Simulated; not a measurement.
# In2GeO3: from a guess to a relaxed structure, part 2 of 3

The task: take a trial cell of In2GeO3 to zero force and stress.

DFT PBE, scalar-relativistic, plane waves, PAW. Earlier steps stand in the parts before.

### 3 A loose first relaxation

input.yaml reads:

```yaml
crystal:
  lattice:
    - [4.22164741, 0.0, 0.0]
    - [0.0, 4.22164741, 0.0]
    - [0.0, 0.0, 6.06893785]
  atoms:
    - { symbol: In, position: [0.0, 0.5, 0.0] }
    - { symbol: In, position: [0.5, 0.0, 0.0] }
    - { symbol: Ge, position: [0.0, 0.0, 0.0] }
    - { symbol: O, position: [0.0, 0.5, 0.5] }
    - { symbol: O, position: [0.5, 0.0, 0.5] }
    - { symbol: O, position: [0.5, 0.5, 0.5] }
basis:
  ecutwfc: 420
kpoints:
  mp_grid: { grid: [4, 4, 4] }
hamiltonian:
  xc: pbe
scf:
  occupations: { method: gaussian, width: 0.1 }
  lower_state_search: "off"
output:
  forces: true
  stress: true
  eigenvalues: true
relax:
  adjacent_minimum: "off"
  f_tol: 0.04
  max_steps: 70
  cell: { stress_tol: 0.4 }
```

Launch:

```bash
> dft run input.yaml --threads 1 --pin off --max-ram 2560MiB --backend cpu --events-out ev --progress --plain --runs-dir out
```

Log:

```text
Warning: RAYON_NUM_THREADS=1 ignored (pool sized by the plan → 1); use --threads N
Engine: dft, aarch64-unknown-linux-gnu
Pseudopotentials: kind: paw
Pseudopotential: In, paw, valence charge 13, recommended cutoff 420 eV (normal), In.paw
Pseudopotential: Ge, paw, valence charge 14, recommended cutoff 420 eV (normal), Ge.paw
Pseudopotential: O, paw, valence charge 6, recommended cutoff 420 eV (normal), O.paw
Functional definition: PBE
  parameter kappa = 0.804
  parameter beta = 0.06672455060314922
  exchange = pbe_x(kappa = kappa, mu = beta*pi^2/3)
  correlation = pbe_c(beta = beta)
Crystal: 6 atoms, lattice volume = 108.162 Å³
Basis set: ecut = 420 eV, 2129 PW (Γ), exchange–correlation on 60×60×90 points (8 copies of the dense FFT grid, shifted against one another)
Bands: 35, of which v1, the nominal top of the filled ones, is band 29 counted from 1 (28 counted from 0)
Symmetry: 16 space group operations
Space group: P4/mmm (ITA 123), of the structure as read, at distance tolerance 4.8e-5 Å
k-points: 18 of 64
Non-local potential: In, projectors of the file, l = 0: 2, l = 1: 2, l = 2: 2, l = 3: 2
Non-local potential: Ge, projectors of the file, l = 0: 2, l = 1: 2, l = 2: 3, l = 3: 1
Non-local potential: O, projectors of the file, l = 0: 2, l = 1: 2, l = 2: 1
PAW form: soft (Blöchl's): semilocal exchange-correlation on the pseudo side does not see the compensation charge
PAW one-centre angular grid: In, 590 points (default); XC on 64 Gauss nodes
PAW one-centre angular grid: Ge, 590 points (default); XC on 64 Gauss nodes
PAW one-centre angular grid: O, 110 points (default); XC on 64 Gauss nodes
Initial density: superposition of atomic densities (neutral atoms: chi_scale 0, normalization atom), corrected by the library's trained network
Initial wavefunctions: pseudopotential atomic-orbital guess
Functional: x = pbe(κ = 0.804, μ = 0.2195149727645171), c = pbe(β = 0.06672455060314922)
SCF iter   1: F=—  HF=-17172.255193 eV  |F-HF|=—  |Δ(HF+E_count)|=         —  Δρ=3.41e-2  dr2=2.55e0  ethr=1.77e-3  ⟨swp⟩=7.8  Hψ=2918  notcnv=0
preconditioner: auto → LDOS  [metal: Δε(μ)=0.035 eV  Ē_g=15.210 eV  σ=0.100 eV  W_gap=0.20  n_scr=28 (ndim 8)  ℏωp=27.2 eV  f_vac=0.049  D(μ)=6.33/eV (n_scr^D=58)  β→1.0]
SCF iter   2: F=—  HF=-17171.959892 eV  |F-HF|=—  |Δ(HF+E_count)|=   2.95e-1  Δρ=2.13e-2  dr2=1.55e-1  ethr=1.77e-3  ⟨swp⟩=2.0  Hψ=854  notcnv=0  defer=16
SCF iter   3: F=—  HF=-17171.964707 eV  |F-HF|=—  |Δ(HF+E_count)|=   4.82e-3  Δρ=1.07e-2  dr2=1.21e-1  ethr=2.66e-4  ⟨swp⟩=2.3  Hψ=1132  notcnv=0  defer=13
SCF iter   4: F=—  HF=-17171.955409 eV  |F-HF|=—  |Δ(HF+E_count)|=   9.30e-3  Δρ=4.65e-3  dr2=2.24e-2  ethr=2.09e-4  ⟨swp⟩=1.1  Hψ=646  notcnv=0  defer=12
SCF iter   5: F=—  HF=-17171.953620 eV  |F-HF|=—  |Δ(HF+E_count)|=   1.79e-3  Δρ=8.42e-4  dr2=9.43e-4  ethr=3.86e-5  ⟨swp⟩=1.1  Hψ=619  notcnv=0  defer=12
SCF iter   6: F=—  HF=-17171.953436 eV  |F-HF|=—  |Δ(HF+E_count)|=   1.84e-4  Δρ=3.61e-4  dr2=1.63e-4  ethr=1.63e-6  ⟨swp⟩=2.0  Hψ=1079  notcnv=0  defer=12
SCF iter   7: F=—  HF=-17171.953423 eV  |F-HF|=—  |Δ(HF+E_count)|=   1.33e-5  Δρ=3.30e-4  dr2=1.80e-4  ethr=2.81e-7  ⟨swp⟩=2.0  Hψ=1020  notcnv=0  defer=12
SCF iter   8: F=—  HF=-17171.953406 eV  |F-HF|=—  |Δ(HF+E_count)|=   1.65e-5  Δρ=1.55e-4  dr2=4.09e-5  ethr=2.81e-7  ⟨swp⟩=1.1  Hψ=620  notcnv=0  defer=12
SCF iter   9: F=—  HF=-17171.953432 eV  |F-HF|=—  |Δ(HF+E_count)|=   2.60e-5  Δρ=7.56e-5  dr2=1.32e-5  ethr=7.06e-8  ⟨swp⟩=1.7  Hψ=646  notcnv=0  defer=12
SCF iter  10: F=—  HF=-17171.953431 eV  |F-HF|=—  |Δ(HF+E_count)|=   8.16e-7  Δρ=2.18e-5  dr2=9.35e-7  ethr=2.27e-8  ⟨swp⟩=1.2  Hψ=623  notcnv=0  defer=12
SCF iter  11: F=-17171.953431 eV  HF=-17171.953431 eV  |F-HF|=3.52e-8  |Δ(HF+E_count)|=   5.38e-8  Δρ=4.84e-6  dr2=3.89e-8  ethr=1.72e-10  ⟨swp⟩=7.4  Hψ=2761  notcnv=0
SCF 1 converged in 11 iterations: F = -17171.953431 eV  dr2 = 3.89e-8
relax step   1: F+E_penalty+E_count = -17171.95343130 eV  Δ(F+E_penalty+E_count) = +0.000e0 eV  max|allowed force component| = 2.383e-29 eV/Å  Δτ_max = 0.0000 Å  P = +26.785 GPa  Ω = 108.162 Å³  (11 SCF iters, dr2 threshold 1.00e-7 eV, accepted)
Crystal: 6 atoms, lattice volume = 115.824 Å³
Basis set: ecut = 420 eV, 2291 PW (Γ), exchange–correlation on 60×60×90 points (8 copies of the dense FFT grid, shifted against one another)
Initial density: handed on by an earlier stage of this run
Initial wavefunctions: those handed on with the density
SCF iter   1: F=—  HF=-17175.430322 eV  |F-HF|=—  |Δ(HF+E_count)|=         —  Δρ=4.62e-2  dr2=5.93e0  ethr=3.10e-3  ⟨swp⟩=8.7  Hψ=2936  notcnv=0
preconditioner: auto → LDOS  [insulator: Δε(μ)=0.126 eV  Ē_g=14.649 eV  σ=0.100 eV  W_gap=0.59  n_scr=28 (ndim 8)  ℏωp=26.3 eV  f_vac=0.044  D(μ)=3.51/eV (n_scr^D=28)  ε∞_Penn≈4.2  β→1.0]
SCF iter   2: F=—  HF=-17175.050808 eV  |F-HF|=—  |Δ(HF+E_count)|=   3.80e-1  Δρ=5.68e-2  dr2=3.00e0  ethr=3.10e-3  ⟨swp⟩=2.1  Hψ=903  notcnv=0  defer=18
SCF iter   3: F=—  HF=-17174.846882 eV  |F-HF|=—  |Δ(HF+E_count)|=   2.04e-1  Δρ=1.25e-2  dr2=1.43e-1  ethr=3.10e-3  ⟨swp⟩=1.8  Hψ=809  notcnv=0  defer=7
SCF iter   4: F=—  HF=-17174.849318 eV  |F-HF|=—  |Δ(HF+E_count)|=   2.44e-3  Δρ=3.15e-3  dr2=1.64e-2  ethr=2.47e-4  ⟨swp⟩=2.0  Hψ=697  notcnv=0  defer=7
SCF iter   5: F=—  HF=-17174.849078 eV  |F-HF|=—  |Δ(HF+E_count)|=   2.40e-4  Δρ=1.77e-3  dr2=3.27e-3  ethr=2.83e-5  ⟨swp⟩=1.7  Hψ=645  notcnv=0  defer=7
SCF iter   6: F=—  HF=-17174.849003 eV  |F-HF|=—  |Δ(HF+E_count)|=   7.48e-5  Δρ=5.53e-4  dr2=4.28e-4  ethr=5.63e-6  ⟨swp⟩=1.4  Hψ=632  notcnv=0  defer=7
SCF iter   7: F=—  HF=-17174.849076 eV  |F-HF|=—  |Δ(HF+E_count)|=   7.29e-5  Δρ=1.79e-4  dr2=3.78e-5  ethr=7.37e-7  ⟨swp⟩=1.7  Hψ=675  notcnv=0  defer=7
SCF iter   8: F=—  HF=-17174.849074 eV  |F-HF|=—  |Δ(HF+E_count)|=   1.44e-6  Δρ=3.05e-5  dr2=8.95e-7  ethr=6.52e-8  ⟨swp⟩=2.0  Hψ=766  notcnv=0  defer=7
SCF iter   9: F=-17174.849075 eV  HF=-17174.849075 eV  |F-HF|=3.32e-8  |Δ(HF+E_count)|=   1.54e-7  Δρ=1.11e-5  dr2=7.59e-8  ethr=1.03e-9  ⟨swp⟩=8.3  Hψ=2878  notcnv=0
SCF 2 converged in 9 iterations: F = -17174.849075 eV  dr2 = 7.59e-8
relax step   2: F+E_penalty+E_count = -17174.84907461 eV  Δ(F+E_penalty+E_count) = -2.896e0 eV  max|allowed force component| = 8.612e-30 eV/Å  Δτ_max = 0.0000 Å  P = +12.722 GPa  Ω = 115.824 Å³  energy of the carried Pulay correction = -1.679e-2 eV  (9 SCF iters, dr2 threshold 6.00e-7 eV, accepted)
Crystal: 6 atoms, lattice volume = 117.475 Å³
SCF iter   1: F=—  HF=-17177.166862 eV  |F-HF|=—  |Δ(HF+E_count)|=         —  Δρ=3.24e-2  dr2=2.43e0  ethr=3.10e-3  ⟨swp⟩=8.2  Hψ=2769  notcnv=0
preconditioner: auto → LDOS  [metal: Δε(μ)=0.071 eV  Ē_g=14.517 eV  σ=0.100 eV  W_gap=0.35  n_scr=28 (ndim 8)  ℏωp=26.1 eV  f_vac=0.036  D(μ)=2.59/eV (n_scr^D=18)  β→1.0]
SCF iter   2: F=—  HF=-17177.025821 eV  |F-HF|=—  |Δ(HF+E_count)|=   1.41e-1  Δρ=3.94e-2  dr2=1.99e0  ethr=3.10e-3  ⟨swp⟩=2.1  Hψ=868  notcnv=0  defer=18
SCF iter   3: F=—  HF=-17176.895825 eV  |F-HF|=—  |Δ(HF+E_count)|=   1.30e-1  Δρ=5.91e-3  dr2=3.81e-2  ethr=3.10e-3  ⟨swp⟩=1.9  Hψ=819  notcnv=0  defer=5
SCF iter   4: F=—  HF=-17176.892829 eV  |F-HF|=—  |Δ(HF+E_count)|=   3.00e-3  Δρ=1.57e-3  dr2=2.36e-3  ethr=6.57e-5  ⟨swp⟩=2.0  Hψ=687  notcnv=0  defer=7
SCF iter   5: F=—  HF=-17176.892896 eV  |F-HF|=—  |Δ(HF+E_count)|=   6.69e-5  Δρ=6.64e-4  dr2=4.52e-4  ethr=4.07e-6  ⟨swp⟩=2.0  Hψ=849  notcnv=0  defer=7
SCF iter   6: F=—  HF=-17176.893303 eV  |F-HF|=—  |Δ(HF+E_count)|=   4.06e-4  Δρ=2.05e-4  dr2=2.71e-5  ethr=7.80e-7  ⟨swp⟩=1.3  Hψ=628  notcnv=0  defer=7
SCF iter   7: F=—  HF=-17176.893310 eV  |F-HF|=—  |Δ(HF+E_count)|=   7.64e-6  Δρ=9.41e-5  dr2=4.92e-6  ethr=4.68e-8  ⟨swp⟩=2.1  Hψ=1134  notcnv=0  defer=7
SCF iter   8: F=—  HF=-17176.893309 eV  |F-HF|=—  |Δ(HF+E_count)|=   6.85e-7  Δρ=3.21e-5  dr2=6.85e-7  ethr=8.49e-9  ⟨swp⟩=2.0  Hψ=1127  notcnv=0  defer=7
SCF iter   9: F=-17176.893310 eV  HF=-17176.893310 eV  |F-HF|=8.69e-9  |Δ(HF+E_count)|=   1.21e-7  Δρ=4.24e-6  dr2=1.43e-8  ethr=1.03e-9  ⟨swp⟩=7.9  Hψ=2363  notcnv=0
the search or the solves at the SCF's close seem to have found levels that the self-consistency loop had missed (the run counts 1). By its estimate they hold under 1e-12 electrons; where the run keeps them, the occupations were computed again with them
SCF 3 converged in 9 iterations: F = -17176.893310 eV  dr2 = 1.43e-8
relax step   3: F+E_penalty+E_count = -17176.89330963 eV  Δ(F+E_penalty+E_count) = -2.044e0 eV  max|allowed force component| = 8.914e-29 eV/Å  Δτ_max = 0.0000 Å  P = +5.860 GPa  Ω = 117.475 Å³  energy of the carried Pulay correction = -1.938e-2 eV  (9 SCF iters, dr2 threshold 6.00e-7 eV, accepted)
[... from here on, the SCF cycles and remarks between the steps are left out ...]
relax step   4: F+E_penalty+E_count = -17178.48949955 eV  Δ(F+E_penalty+E_count) = -1.596e0 eV  max|allowed force component| = 1.630e-29 eV/Å  Δτ_max = 0.0000 Å  P = +1.936 GPa  Ω = 116.332 Å³  energy of the carried Pulay correction = -1.592e-2 eV  (8 SCF iters, dr2 threshold 6.00e-7 eV, accepted)
relax step   5: F+E_penalty+E_count = -17179.85448437 eV  Δ(F+E_penalty+E_count) = -1.365e0 eV  max|allowed force component| = 1.180e-29 eV/Å  Δτ_max = 0.0000 Å  P = +0.074 GPa  Ω = 113.468 Å³  energy of the carried Pulay correction = -8.658e-3 eV  (6 SCF iters, dr2 threshold 6.00e-7 eV, accepted)
relax step   6: F+E_penalty+E_count = -17181.04133011 eV  Δ(F+E_penalty+E_count) = -1.187e0 eV  max|allowed force component| = 9.598e-30 eV/Å  Δτ_max = 0.0000 Å  P = -0.195 GPa  Ω = 109.485 Å³  energy of the carried Pulay correction = +1.354e-3 eV  (8 SCF iters, dr2 threshold 6.00e-7 eV, accepted)
relax step   7: F+E_penalty+E_count = -17181.99233226 eV  Δ(F+E_penalty+E_count) = -9.510e-1 eV  max|allowed force component| = 5.851e-30 eV/Å  Δτ_max = 0.0000 Å  P = +0.993 GPa  Ω = 105.253 Å³  energy of the carried Pulay correction = +1.226e-2 eV  (9 SCF iters, dr2 threshold 6.00e-7 eV, accepted)
relax step   8: F+E_penalty+E_count = -17182.53305719 eV  Δ(F+E_penalty+E_count) = -5.407e-1 eV  max|allowed force component| = 3.880e-29 eV/Å  Δτ_max = 0.0000 Å  P = +4.238 GPa  Ω = 101.259 Å³  energy of the carried Pulay correction = +2.301e-2 eV  (9 SCF iters, dr2 threshold 6.00e-7 eV, accepted)
relax step   9: F+E_penalty+E_count = -17182.59854995 eV  Δ(F+E_penalty+E_count) = -6.549e-2 eV  max|allowed force component| = 1.275e-29 eV/Å  Δτ_max = 0.0000 Å  P = +0.808 GPa  Ω = 104.062 Å³  energy of the carried Pulay correction = +1.624e-2 eV  (9 SCF iters, dr2 threshold 6.00e-7 eV, accepted)
relax step  10: F+E_penalty+E_count = -17182.59793641 eV  Δ(F+E_penalty+E_count) = +6.135e-4 eV  max|allowed force component| = 1.144e-29 eV/Å  Δτ_max = 0.0000 Å  P = -0.189 GPa  Ω = 104.930 Å³  energy of the carried Pulay correction = +1.411e-2 eV  (7 SCF iters, dr2 threshold 6.00e-7 eV, accepted)
relax step  11: F+E_penalty+E_count = -17182.59859925 eV  Δ(F+E_penalty+E_count) = -6.628e-4 eV  max|allowed force component| = 1.012e-29 eV/Å  Δτ_max = 0.0000 Å  P = -0.002 GPa  Ω = 104.756 Å³  energy of the carried Pulay correction = +1.455e-2 eV  (7 SCF iters, dr2 threshold 4.93e-7 eV, accepted)
relax step  12: F+E_penalty+E_count = -17183.20589209 eV  Δ(F+E_penalty+E_count) = -6.073e-1 eV  max|allowed force component| = 1.157e-29 eV/Å  Δτ_max = 0.0000 Å  P = +5.961 GPa  Ω = 104.756 Å³  stress off target by 8.96e0 GPa  SCF on the basis re-selected at this cell (its energy is not comparable with the rows above)  (11 SCF iters)
relax step  13: F+E_penalty+E_count = -17183.44679551 eV  Δ(F+E_penalty+E_count) = -2.409e-1 eV  max|allowed force component| = 4.096e-29 eV/Å  Δτ_max = 0.0000 Å  P = +2.115 GPa  Ω = 111.169 Å³  energy of the carried Pulay correction = -1.492e-2 eV  (9 SCF iters, dr2 threshold 6.00e-7 eV, accepted)
relax step  14: F+E_penalty+E_count = -17183.49557720 eV  Δ(F+E_penalty+E_count) = -4.878e-2 eV  max|allowed force component| = 4.904e-29 eV/Å  Δτ_max = 0.0000 Å  P = +0.482 GPa  Ω = 115.093 Å³  energy of the carried Pulay correction = -2.360e-2 eV  (10 SCF iters, dr2 threshold 6.00e-7 eV, accepted)
relax step  15: F+E_penalty+E_count = -17183.49662415 eV  Δ(F+E_penalty+E_count) = -1.047e-3 eV  max|allowed force component| = 1.164e-29 eV/Å  Δτ_max = 0.0000 Å  P = +0.047 GPa  Ω = 116.288 Å³  energy of the carried Pulay correction = -2.618e-2 eV  (9 SCF iters, dr2 threshold 6.00e-7 eV, accepted)
relax step  16: F+E_penalty+E_count = -17183.55202406 eV  Δ(F+E_penalty+E_count) = -5.540e-2 eV  max|allowed force component| = 1.012e-29 eV/Å  Δτ_max = 0.0000 Å  P = +0.702 GPa  Ω = 116.288 Å³  stress off target by 9.44e-1 GPa  SCF on the basis re-selected at this cell (its energy is not comparable with the rows above)  (10 SCF iters)
relax step  17: F+E_penalty+E_count = -17183.55410823 eV  Δ(F+E_penalty+E_count) = -2.084e-3 eV  max|allowed force component| = 1.045e-29 eV/Å  Δτ_max = 0.0000 Å  P = +0.105 GPa  Ω = 118.144 Å³  energy of the carried Pulay correction = -4.349e-3 eV  (8 SCF iters, dr2 threshold 6.00e-7 eV, accepted)
Basis set: ecut = 420 eV, 2353 PW (Γ), exchange–correlation on 80×80×60 points (8 copies of the dense FFT grid, shifted against one another)
iter 1 solved again at ethr=1.33e-7 eV; its pass at ethr=3.10e-3 eV (dr2=7.73e-5 eV) is discarded
SCF iter   1: F=—  HF=-17183.555713 eV  |F-HF|=—  |Δ(HF+E_count)|=         —  Δρ=3.34e-4  dr2=1.22e-5  ethr=1.33e-7  ⟨swp⟩=2.6  Hψ=4090  notcnv=0
preconditioner: auto → LDOS  [metal: Δε(μ)=0.021 eV  Ē_g=14.700 eV  σ=0.100 eV  W_gap=0.12  n_scr=30 (ndim 8)  ℏωp=26.0 eV  f_vac=0.037  D(μ)=10.58/eV (n_scr^D=136)  β→1.0]
SCF iter   2: F=—  HF=-17183.558299 eV  |F-HF|=—  |Δ(HF+E_count)|=   2.59e-3  Δρ=7.17e-5  dr2=6.67e-6  ethr=2.10e-8  ⟨swp⟩=2.0  Hψ=1066  notcnv=0
SCF iter   3: F=—  HF=-17183.558302 eV  |F-HF|=—  |Δ(HF+E_count)|=   2.47e-6  Δρ=1.94e-5  dr2=3.14e-7  ethr=1.15e-8  ⟨swp⟩=1.7  Hψ=867  notcnv=0
SCF iter   4: F=—  HF=-17183.558303 eV  |F-HF|=—  |Δ(HF+E_count)|=   1.04e-6  Δρ=8.31e-6  dr2=8.72e-8  ethr=5.41e-10  ⟨swp⟩=2.0  Hψ=1077  notcnv=0
SCF iter   5: F=—  HF=-17183.558303 eV  |F-HF|=—  |Δ(HF+E_count)|=   1.95e-8  Δρ=5.26e-6  dr2=3.95e-8  ethr=1.50e-10  ⟨swp⟩=2.0  Hψ=1040  notcnv=0
SCF iter   6: F=—  HF=-17183.558303 eV  |F-HF|=—  |Δ(HF+E_count)|=  8.91e-10  Δρ=3.73e-6  dr2=2.14e-8  ethr=6.81e-11  ⟨swp⟩=1.0  Hψ=630  notcnv=0
SCF iter   7: F=—  HF=-17183.558303 eV  |F-HF|=—  |Δ(HF+E_count)|=   1.42e-9  Δρ=2.37e-6  dr2=9.01e-9  ethr=3.69e-11  ⟨swp⟩=1.0  Hψ=630  notcnv=0
SCF iter   8: F=-17183.558303 eV  HF=-17183.558303 eV  |F-HF|=1.14e-9  |Δ(HF+E_count)|=  2.47e-10  Δρ=1.05e-6  dr2=1.82e-9  ethr=6.62e-12  ⟨swp⟩=4.0  Hψ=1882  notcnv=0
SCF 18 converged in 8 iterations: F = -17183.558303 eV  dr2 = 1.82e-9
relax step  18: F+E_penalty+E_count = -17183.55830293 eV  Δ(F+E_penalty+E_count) = -4.195e-3 eV  max|allowed force component| = 9.992e-30 eV/Å  Δτ_max = 0.0000 Å  P = +0.116 GPa  Ω = 118.144 Å³  stress off target by 1.76e-1 GPa  SCF on the basis re-selected at this cell (its energy is not comparable with the rows above)  (8 SCF iters)
basis re-selected at this cell: Δ(F+E_penalty+E_count) = -4.195e-3 eV, ΔP = +0.011 GPa vs the last step (what re-selecting the basis moved, of the pressure what is left beyond the Pulay correction that the steps carried, after the strain that the cell walked since its last selection, with what the two solves' SCF thresholds leave and, on support functions, any second-order correction that the steps lacked; it is no measure of the basis error at this ecutwfc). The dense FFT grid was sized anew with the basis: this SCF ran on 40×40×30 points, the steps before it on 36×36×30, so part of this shift can come from that change (see relax.cell in the input reference). This SCF's stress stands 1.76e-1 GPa from its target on what of the cell is left free (relax.cell.stress_tol is 4.00e-1 GPa) and its largest allowed force component is 9.99e-30 eV/Å (relax.f_tol is 4.00e-2 eV/Å): within both
SCF converged after 8 iterations
Free energy (F): -17183.558303 eV
Harris-Foulkes:  -17183.558303 eV  (|F-HF|=1.14e-9)
Internal energy: -17183.505396 eV  (E = F + TS)
E sigma→0 (E₀):  -17183.531850 eV
Entropy (-TS):   -0.052907 eV (-8.818 meV/atom)
Fermi energy:    5.393771 eV
--- Per-component energies (eV) ---
  E_band       = -367.399465
  E_kinetic    = 1106.173834
  E_local      = -6260.438436  (includes V_loc(G=0)·N_el)
  E_nonlocal   = 1299.187190
  E_hartree    = 2522.896665
  E_xc         = -719.191393
  E_vxc        = -534.408278  (∫ρ·V_xc dr)
  E_paw        = -10802.020867  (= ΣΔE_a)
  E_vpaw       = -1023.714738  (= ΣTr[D̂ρ^β])
  E_aug_tail   = 0.007386  (compensation charges beyond the density's cutoff)
  E_ewald      = -4330.119774
  E_smearing   = -0.052907  (= −TS)
  E_closure    = 0.000000  (closes the sum)
  Σ components = -17183.558303   (vs F -17183.558303, Δ=0.00e0)
--- Forces (eV/Å), atoms counted from 1 ---
  atom   1  In     0.00000000     0.00000000     0.00000000
  atom   2  In    -0.00000000    -0.00000000     0.00000000
  atom   3  Ge     0.00000000     0.00000000     0.00000000
  atom   4  O      0.00000000     0.00000000     0.00000000
  atom   5  O     -0.00000000     0.00000000     0.00000000
  atom   6  O      0.00000000     0.00000000     0.00000000
  max |Σ_I F_I| component: 1.58e-29 eV/Å
--- Stress (GPa, compression-positive) ---
        0.176132       0.000000       0.000000
        0.000000       0.176132       0.000000
        0.000000       0.000000      -0.003345
  P = ⅓ Tr σ = 0.1163 GPa (1.163 kbar)
--- Band table (eV; the first three rows and the last of 18) ---
  k-point 0: bands = ["-19.1940", "-19.1130", "-19.1130", "-18.9463", "-18.9119", "-12.6508", "-12.5480", "-9.9274", "-8.6777", "-8.5371", "-8.4601", "-8.3796", "-8.2778", "-8.2778", "-8.2453", "-8.2453", "-7.4282", "-7.1477", "-2.4620", "0.9830", "1.2719", "1.6544", "1.6544", "2.9979", "2.9979", "5.0135", "5.2862", "5.3633", "5.3785", "5.3785", "5.7298", "5.7298", "7.5763", "11.2883", "11.2883"]
  k-point 1: bands = ["-19.1924", "-19.1134", "-19.1134", "-18.9462", "-18.9118", "-12.2756", "-12.1579", "-9.8940", "-8.6812", "-8.5358", "-8.4594", "-8.3792", "-8.3125", "-8.3125", "-8.2768", "-8.2768", "-8.0034", "-7.8714", "-3.0648", "0.5834", "1.3224", "2.1272", "2.1272", "3.2584", "3.2584", "4.7662", "4.8578", "4.8578", "5.7583", "5.7583", "5.9851", "7.1313", "7.3808", "10.6728", "10.6728"]
  k-point 2: bands = ["-19.1908", "-19.1139", "-19.1139", "-18.9461", "-18.9118", "-11.7650", "-11.6079", "-9.8281", "-8.8318", "-8.7408", "-8.6364", "-8.5345", "-8.4588", "-8.3787", "-8.3467", "-8.3467", "-8.3077", "-8.3077", "-3.4385", "0.1981", "1.6363", "2.9548", "2.9548", "3.6399", "3.6399", "3.8653", "3.8653", "4.6782", "4.9413", "5.7952", "5.7952", "8.9616", "9.5494", "10.0928", "10.0928"]
  k-point 17: bands = ["-19.1884", "-19.1135", "-19.1135", "-18.9388", "-18.9109", "-11.6504", "-11.6504", "-9.9716", "-8.7758", "-8.7758", "-8.5367", "-8.5367", "-8.4555", "-8.4555", "-8.3562", "-8.3162", "-8.3134", "-8.2975", "-2.6047", "-0.8476", "-0.8476", "2.7539", "3.8002", "3.8127", "4.0547", "4.1272", "4.6594", "4.6594", "6.2641", "6.2641", "6.6615", "7.8996", "10.6134", "11.5972", "11.6295"]
--- Relaxed structure (15 steps of the walk, 15 accepted, 3 SCFs on fresh bases) ---
  F+E_penalty+E_count = -17183.55830293 eV   max|allowed force component| = 9.992e-30 eV/Å   (the final SCF, on the basis selected at the relaxed cell)
  cell:  # Å, volume = 118.1440 Å³
    - [5.389692880766311, -1.709129475156864e-33, 0.0]
    - [-3.439589739395249e-34, 5.389692880766311, 0.0]
    - [0.0, 0.0, 4.067087500461125]
  atoms:
    - { symbol: In, position: [8.489852924285436e-35, 0.5, 0.0] }
    - { symbol: In, position: [0.5, -3.978275281254108e-36, 0.0] }
    - { symbol: Ge, position: [-1.9766656490045753e-35, -4.429355313144339e-36, 0.0] }
    - { symbol: O, position: [-3.8925375900074884e-36, 0.5, 0.49999999999999994] }
    - { symbol: O, position: [0.5, -6.027626537249243e-36, 0.49999999999999994] }
    - { symbol: O, position: [0.5, 0.5, 0.49999999999999994] }
```

Run time: 85 s. Hardware: 1 thread of Arm Neoverse V2, shared host; peak memory 0.41 GiB.

Step by step:

```csv
step,E - E(step 1) (eV/cell),largest force component (eV/Å),pressure (GPa),volume (Å³)
1,0.0000,0.0000,26.79,108.16
2,-2.8956,0.0000,12.72,115.82
3,-4.9399,0.0000,5.86,117.47
4,-6.5361,0.0000,1.94,116.33
5,-7.9011,0.0000,0.07,113.47
6,-9.0879,0.0000,-0.19,109.48
7,-10.0389,0.0000,0.99,105.25
8,-10.5796,0.0000,4.24,101.26
9,-10.6451,0.0000,0.81,104.06
10,-10.6445,0.0000,-0.19,104.93
11,-10.6452,0.0000,0.00,104.76
12,-11.2525,0.0000,5.96,104.76
13,-11.4934,0.0000,2.11,111.17
14,-11.5421,0.0000,0.48,115.09
15,-11.5432,0.0000,0.05,116.29
16,-11.5986,0.0000,0.70,116.29
17,-11.6007,0.0000,0.11,118.14
18,-11.6049,0.0000,0.12,118.14
```

Step 1 is the start. Steps 12, 16, 18 each repeat the geometry before them on a plane-wave basis chosen anew, so the energy can jump there without any move.

|  | before | after | change |
| --- | --- | --- | --- |
| a (Å) | 4.222 | 5.390 | +27.7 % |
| b (Å) | 4.222 | 5.390 | +27.7 % |
| c (Å) | 6.069 | 4.067 | -33.0 % |
| volume (Å³/atom) | 18.03 | 19.69 | +9.2 % |
| shortest distance (Å) | 2.111 | 2.034 | -3.7 % |
| space group (0.01 Å) | P4/mmm | P4/mmm | same |

Forces and stress were held to the start's 16 operations: a distortion of lower symmetry was not tested.

(Continued in part 3 of 3.)
